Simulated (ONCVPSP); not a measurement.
**An ONCV potential for Ni, from input to tests**

Do these settings give a usable potential? It is generated, then checked for transferability, scattering, ghosts and hardness.

Method: ONCVPSP 4.0.1.1 (patched build), PBE, scalar-relativistic.

## 1. Settings

Typed settings, in words:

```json
{
  "element": "nickel (Ni, Z = 28)",
  "type": "optimised norm-conserving Vanderbilt (ONCV)",
  "frozen core": "[Ne]",
  "valence charge": "18",
  "reference configuration": "3s2 3p6 3d8 4s2",
  "partial waves": "3s+4s: rc 1.15 bohr, ncon 3, nbas 6, qcut 9 1/bohr, 2 projectors; 3p: rc 0.90 bohr, ncon 4, nbas 8, qcut 19.5 1/bohr, 3 projectors, debl 0.6 Ha; 3d: rc 1.30 bohr, ncon 3, nbas 8, qcut 11.3 1/bohr, 1 projector",
  "local potential": "polynomial inside 0.80 bohr (lpopt 5, dvloc0 0 Ha)",
  "core correction": "Teter function, fcfact 3.25, rcfact 1.6"
}
```

The outer shells as boxes (Hund's rule for the drawing; the calculation is spin-unpolarised):

```
[Ne] core
3s [↑↓]
3p [↑↓][↑↓][↑↓]
3d [↑↓][↑↓][↑↓][↑ ][↑ ]
4s [↑↓]
```

The nodes and maxima of the atom's own shells, from an earlier all-electron run, set the scale for the radii.

All-electron outer shells of the reference configuration (PBE, scalar-relativistic, ld1.x):

```json
{"shell": "2p", "level (eV)": "-844.68", "outermost node (bohr)": "–", "outermost maximum (bohr)": "0.16"}
{"shell": "3s", "level (eV)": "-111.06", "outermost node (bohr)": "0.30", "outermost maximum (bohr)": "0.64"}
{"shell": "3p", "level (eV)": "-71.39", "outermost node (bohr)": "0.27", "outermost maximum (bohr)": "0.65"}
{"shell": "3d", "level (eV)": "-8.87", "outermost node (bohr)": "–", "outermost maximum (bohr)": "0.63"}
{"shell": "4s", "level (eV)": "-5.64", "outermost node (bohr)": "0.92", "outermost maximum (bohr)": "2.24"}
{"shell": "4p", "level (eV)": "-1.22", "outermost node (bohr)": "1.00", "outermost maximum (bohr)": "3.17"}
```

## 2. Generating the potential

Ni.dat reads:

```
# ATOM AND REFERENCE CONFIGURATION
# atsym  z   nc   nv     iexc    psfile
  Ni 28.00    3    4        4      upf
#
#   n    l    f
    1    0    2.00
    2    0    2.00
    2    1    6.00
    3    0    2.00
    3    1    6.00
    3    2    8.00
    4    0    2.00
#
# PSEUDOPOTENTIAL AND OPTIMIZATION
# lmax
    2
#
#   l,   rc,      ep,       ncon, nbas, qcut
    0    1.15    0.00    3    6    9.00
    1    0.90    0.00    4    8   19.50
    2    1.30    0.00    3    8   11.30
#
# LOCAL POTENTIAL
# lloc, lpopt,  rc(5),   dvloc0
    4    5    0.80    0.00
#
# VANDERBILT-KLEINMAN-BYLANDER PROJECTORs
# l, nproj, debl
    0    2    3.80
    1    3    0.60
    2    1    1.30
#
# MODEL CORE CHARGE
# icmod, fcfact, rcfact
    3    3.25    1.60
#
# LOG DERIVATIVE ANALYSIS
# epsh1, epsh2, depsh
   -6.00    5.00    0.04
#
# OUTPUT GRID
# rlmax, drl
    6.00    0.01
#
# TEST CONFIGURATIONS
# ncnf
    4
# nvcnf
#   n    l    f
    4
    3    0    2.00
    3    1    6.00
    3    2    8.00
    4    0    1.00
#
    4
    3    0    2.00
    3    1    6.00
    3    2    8.00
    4    0    0.00
#
    4
    3    0    2.00
    3    1    6.00
    3    2    7.00
    4    0    0.00
#
    5
    3    0    2.00
    3    1    6.00
    3    2    7.00
    4    0    2.00
    4    1    1.00
#
```

Started as:

```
$ oncvpsp.x < Ni.dat > Ni.out
```

Output in Ni.out (without the consistency checks and plot data):

```text
ONCVPSP  (Optimized Norm-Conservinng Vanderbilt PSeudopotential)
scalar-relativistic version 4.0.1.1, modified

#   n    l    f        energy (Ha)
    1    0    2.00    -3.0179302E+02
    2    0    2.00    -3.6081658E+01
    2    1    6.00    -3.1041524E+01
    3    0    2.00    -4.0813551E+00
    3    1    6.00    -2.6234603E+00
    3    2    8.00    -3.2611809E-01
    4    0    2.00    -2.0737762E-01

Reference configufation results
  iterations    31
  all-electron total energy (Ha)   -1.52053716D+03

Begin loop to  construct optimized pseudo wave functions
and semi-local pseudopoentials for all angular momenta

Calculating optimized projector #   1

 for l=   0

    Fraction of norm inside rc  0.919945
    Optimizing pswf for qcut=   9.02 a_B^-1,  ecut=  40.64 Ha
    Residual kinetic energy error=  3.54D-05 Ha

    Energy error per electron        Cutoff
         Ha          eV             Ha
         0.01000     0.27211       19.75
         0.00100     0.02721       30.45
         0.00010     0.00272       37.29
         0.00001     0.00027       80.07

Calculating optimized projector #   2

 for l=   0

    Fraction of norm inside rc  0.031664
    Optimizing pswf for qcut=   9.02 a_B^-1,  ecut=  40.64 Ha
    Residual kinetic energy error=  1.67D-05 Ha

    Energy error per electron        Cutoff
         Ha          eV             Ha
         0.01000     0.27211        8.61
         0.00100     0.02721       25.64
         0.00010     0.00272       34.89
         0.00001     0.00027       44.24

WARNING wellstate: negative energy specified for n= 4 l=  1
WARNING scattering state with energy  0.25000000
WARNING will be used for the first projector

   Wellstate for l =  1  n =  4
     eigenvalue =   0.2500
     asymptotic potential =   0.7500
     half-point radius =  3.2325

   Wellstate for l =  1  n =  5
     eigenvalue =   0.8500
     asymptotic potential =   1.3500
     half-point radius =  4.6554

Calculating optimized projector #   1

 for l=   1

    Fraction of norm inside rc  0.702896
    Optimizing pswf for qcut=  19.48 a_B^-1,  ecut= 189.76 Ha
    Residual kinetic energy error=  1.74D-08 Ha

    Energy error per electron        Cutoff
         Ha          eV             Ha
         0.01000     0.27211       54.26
         0.00100     0.02721       88.92
         0.00010     0.00272      112.94
         0.00001     0.00027      132.85

Calculating optimized projector #   2

 for l=   1

    Fraction of norm inside rc  0.041035
    Optimizing pswf for qcut=  19.48 a_B^-1,  ecut= 189.76 Ha
    Residual kinetic energy error=  5.19D-10 Ha

    Energy error per electron        Cutoff
         Ha          eV             Ha
         0.01000     0.27211       23.51
         0.00100     0.02721       57.34
         0.00010     0.00272       90.91
         0.00001     0.00027      113.91

Calculating optimized projector #   3

 for l=   1

    Fraction of norm inside rc  0.024838
    Optimizing pswf for qcut=  19.48 a_B^-1,  ecut= 189.76 Ha
    Residual kinetic energy error=  1.68D-10 Ha

    Energy error per electron        Cutoff
         Ha          eV             Ha
         0.01000     0.27211       22.15
         0.00100     0.02721       35.96
         0.00010     0.00272       86.38
         0.00001     0.00027      109.80

Calculating optimized projector #   1

 for l=   2

    Fraction of norm inside rc  0.765802
    Optimizing pswf for qcut=  11.31 a_B^-1,  ecut=  63.94 Ha
    Residual kinetic energy error=  1.03D-05 Ha

    Energy error per electron        Cutoff
         Ha          eV             Ha
         0.01000     0.27211       44.56
         0.00100     0.02721       52.18
         0.00010     0.00272       57.89
         0.00001     0.00027       65.42

Construct Vanderbilt / Kleinmman-Bylander projectors

B matrix Hermiticity error, ll=   0
   1   2    4.1973E-04

  Orthonormal projector coefficients  1.6328E+01  2.7698E+00

B matrix Hermiticity error, ll=   1
   1   2    3.6341E-04
   1   3   -3.5605E-04
   2   3    1.8940E-05

  Orthonormal projector coefficients  1.1523E+01  6.8432E+00  7.4397E-01

Model core correction analysis
  based on d2Exc/dn_idn_j

d2excae - all-electron derivatives

   -4.366262D-02   -4.047965D-02   -2.932659D-02   -1.880464D-03
   -4.047985D-02   -3.883720D-02   -2.894607D-02   -2.235711D-03
   -2.932700D-02   -2.894630D-02   -2.657990D-02   -6.554948D-03
   -1.880311D-03   -2.235406D-03   -6.553522D-03   -3.205955D-02

d2excps - pseudofunction derivatives with no core correction

   -5.426858D-02   -4.154203D-02   -2.963866D-02   -2.761345D-03
   -4.154385D-02   -4.015069D-02   -3.108999D-02   -2.359894D-03
   -2.963917D-02   -3.109018D-02   -2.793946D-02   -6.411711D-03
   -2.761740D-03   -2.359597D-03   -6.410282D-03   -3.211148D-02

rms 2nd derivative error    2.843147E-03

rmatch, rhocmatch    0.3802   54.1804

Teter function model core charge with specified parameters

d2excps - pseudofunction derivatives with core correction

   -3.869054D-02   -3.639432D-02   -2.793210D-02   -1.783673D-03
   -3.639426D-02   -3.667394D-02   -2.962136D-02   -2.055849D-03
   -2.793214D-02   -2.962146D-02   -2.732730D-02   -6.308445D-03
   -1.783502D-03   -2.055536D-03   -6.307015D-03   -3.205034D-02

rms 2nd derivative error    2.066836E-03

Pseudoatom total energy -167.357880

Diagnostic tests using Vanderbilt-Kleinman-Bylander pseudopotentials
  1 or more projectors used as specified by nproj input data

   l    rcore       rmatch      e in        delta e   norm test  slope test

   0   1.1568373   1.1919613  -4.0813551   0.0000364   1.0002286   1.0002279
   0   1.1568373   1.1919613  -0.2073776   0.0000082   1.0000675   1.0000527

   1   0.9052219   0.9327064  -2.6234603  -0.0000304   1.0001942   1.0002528
   1   0.9052219   0.9327064   0.2500000   0.0000635   1.0004551   1.0004551
   1   0.9052219   0.9327064   0.8500000   0.0000769   1.0004960   1.0004960

   2   1.3038628   1.3434509  -0.3261181  -0.0000624   0.9999840   0.9999198

 Testing for bound ghosts
   n   l    E NL Schr. Eq   E Basis Diag.   E Cutoff

   1   0       -4.081319       -4.081343     95.65
   2   0       -0.207369        0.023418     95.65

   2   1       -2.623491       -2.621915    482.05

   3   2       -0.326180       -0.322106    151.92

 Testing for highly-localized positive-energy ghosts
       l    <radius>/rc     E Basis Diag.   E Cutoff

Test configuration 0

   n   l     f        eae           eps        diff
   1   0  2.0000 -301.79302479
   2   0  2.0000  -36.08165790
   2   1  6.0000  -31.04152425
   3   0  2.0000   -4.08135507   -4.08131871    3.64D-05
   3   1  6.0000   -2.62346029   -2.62349069   -3.04D-05
   3   2  8.0000   -0.32611809   -0.32618050   -6.24D-05
   4   0  2.0000   -0.20737762   -0.20736946    8.16D-06

    Total energies and differences
      AE_ref= -1.52053716D+03  AE_tst= -1.52053716D+03  dif=  0.00D+00
      PS_ref= -1.67357880D+02  PS_tst= -1.67357880D+02  dif= -6.54D-13
      PSP excitation error=  6.54D-13

Test configuration 1

   n   l     f        eae           eps        diff
   1   0  2.0000 -302.12970706
   2   0  2.0000  -36.41105929
   2   1  6.0000  -31.37153017
   3   0  2.0000   -4.41610021   -4.41636718   -2.67D-04
   3   1  6.0000   -2.95872329   -2.95872766   -4.37D-06
   3   2  8.0000   -0.65871516   -0.65911318   -3.98D-04
   4   0  1.0000   -0.48450941   -0.48440550    1.04D-04

    Total energies and differences
      AE_ref= -1.52053716D+03  AE_tst= -1.52019455D+03  dif=  3.43D-01
      PS_ref= -1.67357880D+02  PS_tst= -1.67015283D+02  dif=  3.43D-01
      PSP excitation error=  1.43D-05

Test configuration 2

   n   l     f        eae           eps        diff
   1   0  2.0000 -302.52322818
   2   0  2.0000  -36.79354193
   2   1  6.0000  -31.75492161
   3   0  2.0000   -4.80484065   -4.80598186   -1.14D-03
   3   1  6.0000   -3.34774717   -3.34801195   -2.65D-04
   3   2  8.0000   -1.04241554   -1.04345225   -1.04D-03

    Total energies and differences
      AE_ref= -1.52053716D+03  AE_tst= -1.51955692D+03  dif=  9.80D-01
      PS_ref= -1.67357880D+02  PS_tst= -1.66377764D+02  dif=  9.80D-01
      PSP excitation error=  1.26D-04

Test configuration 3

   n   l     f        eae           eps        diff
   1   0  2.0000 -303.27509033
   2   0  2.0000  -37.56643301
   2   1  6.0000  -32.52586860
   3   0  2.0000   -5.53382286   -5.53933788   -5.52D-03
   3   1  6.0000   -4.06840434   -4.07210126   -3.70D-03
   3   2  7.0000   -1.72953876   -1.72945279    8.60D-05

    Total energies and differences
      AE_ref= -1.52053716D+03  AE_tst= -1.51818005D+03  dif=  2.36D+00
      PS_ref= -1.67357880D+02  PS_tst= -1.64999947D+02  dif=  2.36D+00
      PSP excitation error= -8.18D-04

Test configuration 4

   n   l     f        eae           eps        diff
   1   0  2.0000 -302.10576411
   2   0  2.0000  -36.42177835
   2   1  6.0000  -31.37902253
   3   0  2.0000   -4.38657161   -4.38822968   -1.66D-03
   3   1  6.0000   -2.92183820   -2.92345573   -1.62D-03
   3   2  7.0000   -0.59568835   -0.59365674    2.03D-03
   4   0  2.0000   -0.29677667   -0.29704403   -2.67D-04
   4   1  1.0000   -0.09620227   -0.09623578   -3.35D-05

    Total energies and differences
      AE_ref= -1.52053716D+03  AE_tst= -1.52014964D+03  dif=  3.88D-01
      PS_ref= -1.67357880D+02  PS_tst= -1.66971000D+02  dif=  3.87D-01
      PSP excitation error=  6.44D-04
```

It took 6 s on 1 thread of Neoverse-N1, shared host.

The projector energies used in the p channel were -2.623, 0.250, 0.850 Ha; the program set a typed value aside.

Partial waves on a coarse radial grid (AE all-electron, PS pseudo):

```
r (bohr)   3d AE   3d PS    3p AE   3p PS
   0.065  0.0347  0.0041  -0.4194  0.0278
   0.130  0.1641  0.0314  -0.6414  0.1101
   0.195  0.3459  0.0986  -0.4576  0.2441
   0.260  0.5305  0.2122  -0.0739  0.4202
   0.325  0.6894  0.3667   0.3378  0.6203
   0.390  0.8123  0.5458   0.6887  0.8198
   0.455  0.8988  0.7273   0.9476  0.9933
   0.520  0.9520  0.8886   1.1137  1.1219
   0.585  0.9773  1.0109   1.1992  1.1964
   0.650  0.9811  1.0842   1.2223  1.2189
   0.715  0.9688  1.1077   1.2003  1.1986
   0.780  0.9453  1.0884   1.1477  1.1471
   0.845  0.9143  1.0387   1.0763  1.0760
   0.910  0.8785  0.9725   0.9945  0.9943
   0.975  0.8399  0.9016   0.9085  0.9083
   1.040  0.8001  0.8346   0.8226  0.8224
   1.105  0.7601  0.7756   0.7395  0.7393
   1.170  0.7206  0.7255   0.6610  0.6609
   1.235  0.6821  0.6828   0.5880  0.5879
   1.300  0.6450  0.6450   0.5211  0.5210
   1.365  0.6094  0.6094   0.4604  0.4603
   1.430  0.5754  0.5754   0.4056  0.4055
   1.495  0.5431  0.5431   0.3564  0.3564
   1.560  0.5125  0.5125   0.3127  0.3127
   1.625  0.4836  0.4836   0.2739  0.2738
   1.690  0.4563  0.4563   0.2395  0.2395
```

Densities times 4π (e/bohr³); a dash where the program caps the true core:

```
r (bohr)  pseudo valence  true core  model core
   0.065           17.07          –       169.8
   0.195           26.66          –       126.8
   0.325           45.67      134.5       69.53
   0.455           60.23      15.35       26.84
   0.585           57.23      1.611       6.675
   0.715           41.44     0.1644      0.8655
   0.845           24.92    0.01674     0.02479
   0.975           13.67   0.001718    0.002954
   1.105            7.46   0.000179    0.001442
   1.235           4.278  1.879e-05   1.653e-05
   1.365           2.608  2.036e-06   0.0001478
   1.495           1.672  2.067e-07   3.913e-06
   1.625            1.13          0    1.69e-05
```

## 3. The configuration tests of the same run

The tests as a table, with energies relative to 3s2 3p6 3d8 4s2.

| valence configuration | charge | ΔE all-electron (eV) | error AE − PS (meV) |
| --- | --- | --- | --- |
| 3s2 3p6 3d8 4s1 | +1 | 9.323 | +0.4 |
| 3s2 3p6 3d8 4s0 | +2 | 26.674 | +3.4 |
| 3s2 3p6 3d7 4s0 | +3 | 64.140 | -22 |
| 3s2 3p6 3d7 4s2 4p1 | 0 | 10.545 | +18 |

## 4. Scattering by logarithmic derivatives

Taken from the files of the generation run. The phase is arctan(r·R′/R) of the radial function R, unwrapped, with energies in Ha. A pole is an energy at which the radial function vanishes at the test radius. The pseudo phase is shifted by a multiple of π to meet the all-electron one at the reference energy. Levels narrower than the energy grid can be missing from the poles. The last column is the largest difference on the grid between −0.5 and +0.5 Ha.

```tsv
channel	radius (bohr)	reference (Ha)	poles AE	poles PS	window around the reference with phases within 0.05 rad (Ha)	largest difference near zero (rad)
s	1.17	-0.21	-3.05	-3.05	the whole range	0.000
p	0.92	-2.62	1.29	1.29	the whole range	0.000
d	1.32	-0.33	0.52	0.55	below 1.8	0.008
```

Phases (rad) along the scan:

```
E (Ha)    d AE    d PS    p AE    p PS
 -5.96   1.289   1.290   0.442   0.442
 -5.40   1.270   1.272   0.169   0.169
 -4.84   1.246   1.248  -0.170  -0.170
 -4.28   1.217   1.219  -0.513  -0.513
 -3.72   1.177   1.181  -0.796  -0.796
 -3.16   1.122   1.127  -1.004  -1.004
 -2.60   1.037   1.044  -1.152  -1.152
 -2.04   0.888   0.899  -1.260  -1.260
 -1.48   0.561   0.578  -1.342  -1.342
 -0.92  -0.260  -0.247  -1.406  -1.406
 -0.36  -1.104  -1.104  -1.458  -1.458
  0.20  -1.457  -1.453  -1.502  -1.502
  0.76  -1.637  -1.624  -1.539  -1.539
  1.32  -1.770  -1.742  -1.573  -1.573
  1.88  -1.903  -1.848  -1.603  -1.603
  2.44  -2.075  -1.966  -1.631  -1.631
  3.00  -2.354  -2.123  -1.659  -1.659
  3.56  -2.854  -2.362  -1.686  -1.686
  4.12  -3.519  -2.752  -1.713  -1.713
  4.68  -3.982  -3.289  -1.742  -1.742
```

## 5. Plane-wave cutoff and ghosts

From the same output: the cutoffs (Ha) at which the residual kinetic energy of the hardest occupied pseudo-wave falls to 1 and 0.1 mHa per electron are 89 Ha and 113 Ha.

The program's own ghost test: no bound ghost flagged; no localised positive-energy state flagged.

Cutoff (Ha) at which the first wave of each channel reaches a given error (Ha per electron):

```
  error     s      p     d
1.0e-02  19.8   54.3  44.6
3.2e-03  26.2   74.4  48.6
1.0e-03  30.4   88.9  52.2
3.2e-04  33.9  101.2  55.2
1.0e-04  37.3  112.9  57.9
3.2e-05  42.7  123.2  61.0
1.0e-05  80.1  132.8  65.4
```

## 6. Results

| quantity | value |
| --- | --- |
| cutoffs for 1 and 0.1 mHa per electron, occupied waves | 89 Ha and 113 Ha |
| bound ghosts | none found |
| GHOST(+) flags | none at low energy |
| largest test error (AE − PS) | -22 meV, for 3s2 3p6 3d7 4s0 |
| largest phase difference near zero energy, channels read | 0.008 rad |
| rms error of d²Exc/dn², without and with the model core | 2.84 and 2.07 mHa |
| projector energies reset by the program | p: -2.623, 0.250, 0.850 Ha |

In words: The worst unpolarised test, 3s2 3p6 3d7 4s0, is off by 22 meV on 64.1 eV; by total energies transferability rates as good. By its cutoff, 89 Ha for the looser tolerance, it is very hard. At the looser tolerance the 3p wave is the slowest; 3d needs 52 Ha. It is free of bound ghosts as far as tested. Near zero energy the phases of the channels with partial waves agree within 0.008 rad.
